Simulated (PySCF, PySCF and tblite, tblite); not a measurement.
# C5H4O2: a path driven as rotation about a bond, and NMR exchange

The task here is to estimate one member of a computed series from the others.

Programs: PySCF 2.14.0 with density-fitted response routines of our own, and tblite 0.8.0. All values are computed, except where a source is named. Atoms count from 0 throughout.

## The molecule as given

11 atoms, charge 0, multiplicity 1; geometry from: force field or distance geometry start.

Bonds of the start (Å): C1–C2 1.42, C1–H7 1.11, C2–C3 1.38, C2–O6 1.38, C3–C4 1.41, C3–H8 1.09, C4–C5 1.38, C4–H9 1.08, C5–H10 1.08, C5–O6 1.37, O0–C1 1.24.

The first run:

What the job is given:

```
{"job": {"xc": "GFN2-xTB", "basis": "xTB", "kind": "relax"}, "charge": 0, "multiplicity": 1}
O      2.861800    -0.612600     0.053300
C      2.024700     0.301600    -0.051900
C      0.612200     0.119000    -0.014200
C     -0.184800    -0.997300     0.100600
C     -1.530000    -0.566600     0.073500
C     -1.484700     0.800300    -0.086600
O     -0.190700     1.231700    -0.139600
H      2.374800     1.345300    -0.153700
H      0.185400    -2.020800     0.220000
H     -2.427600    -1.169200     0.140100
H     -2.235600     1.571300    -0.167400
```

The run is started by

```console
OMP_NUM_THREADS=1 python ens_run.py task.json out
```

This one command runs the whole study; its stages follow in the order run.

Among the steps run: GFN2-xTB relaxation, start minimum; Relaxed scan, rotation; Nudged elastic band, leg 1; Saddle search, leg 1; DFT refinement, start: B3LYP-D3(BJ)/def2-SVP; Shieldings, start: BP86/pcSseg-1 in chloroform; Shieldings, saddle of leg 1: BP86/pcSseg-1 in chloroform; Shieldings, end: BP86/pcSseg-1 in chloroform; The path in numbers; Shieldings, start: OLYP/pcSseg-1 in chloroform; Single-point energy, saddle of leg 1: OLYP/pcSseg-1 in chloroform; Shieldings, end: OLYP/pcSseg-1 in chloroform; Second level: OLYP/pcSseg-1 + D3(BJ), IEF-PCM chloroform; Shieldings, start: BP86/pcSseg-1 in methanol; Single-point energy, saddle of leg 1: BP86/pcSseg-1 in methanol; Shieldings, end: BP86/pcSseg-1 in methanol; Second level: BP86/pcSseg-1 + D3(BJ), IEF-PCM methanol.

One of the session's tables, all rows but one given; the rest of the session is left out.

It belongs to the step «Second level: BP86/pcSseg-1 + D3(BJ), IEF-PCM methanol». Barriers by level (kcal/mol; entropies in cal/(mol K)). Zero-point and thermal terms come from xTB in every row. ΔG‡ leaves symmetry out; the rate counts equivalent paths (a factor of 2); effective ΔG‡, where given, is the barrier that would give that rate by Eyring's equation alone:

| level | ΔE‡ | with zero-point | ΔH‡ | ΔG‡ (298 K) | ΔE of reaction |
| --- | --- | --- | --- | --- | --- |
| GFN2-xTB | 10.25 | 9.82 | 9.50 | 10.08 | 1.70 |
| B3LYP-D3(BJ)/def2-SVP | 13.07 | 12.64 | 12.33 | 12.91 | 1.11 |
| BP86/pcSseg-1 + D3(BJ), IEF-PCM chloroform | 14.12 | 13.69 | 13.38 | 13.96 | 0.51 |
| BP86/pcSseg-1 + D3(BJ), IEF-PCM methanol | ? | ? | ? | ? | ? |

Estimate the missing values for BP86/pcSseg-1 + D3(BJ), IEF-PCM methanol.

The run gave: ΔE‡: 14.17; with zero-point: 13.75; ΔH‡: 13.43; ΔG‡ (298 K): 14.01; ΔE of reaction: 0.09. In the column «ΔE‡» it is the highest.

Run times, on one thread of Arm Neoverse V1: OLYP/pcSseg-1 NMR shielding in PySCF (2 runs), 9.1 to 9.3 s each; BP86/pcSseg-1 NMR shielding in PySCF (4 runs), 9.2 to 9.4 s each. The times give a sense of scale, and aren't a controlled comparison. The hosts were shared, so the times are rough.
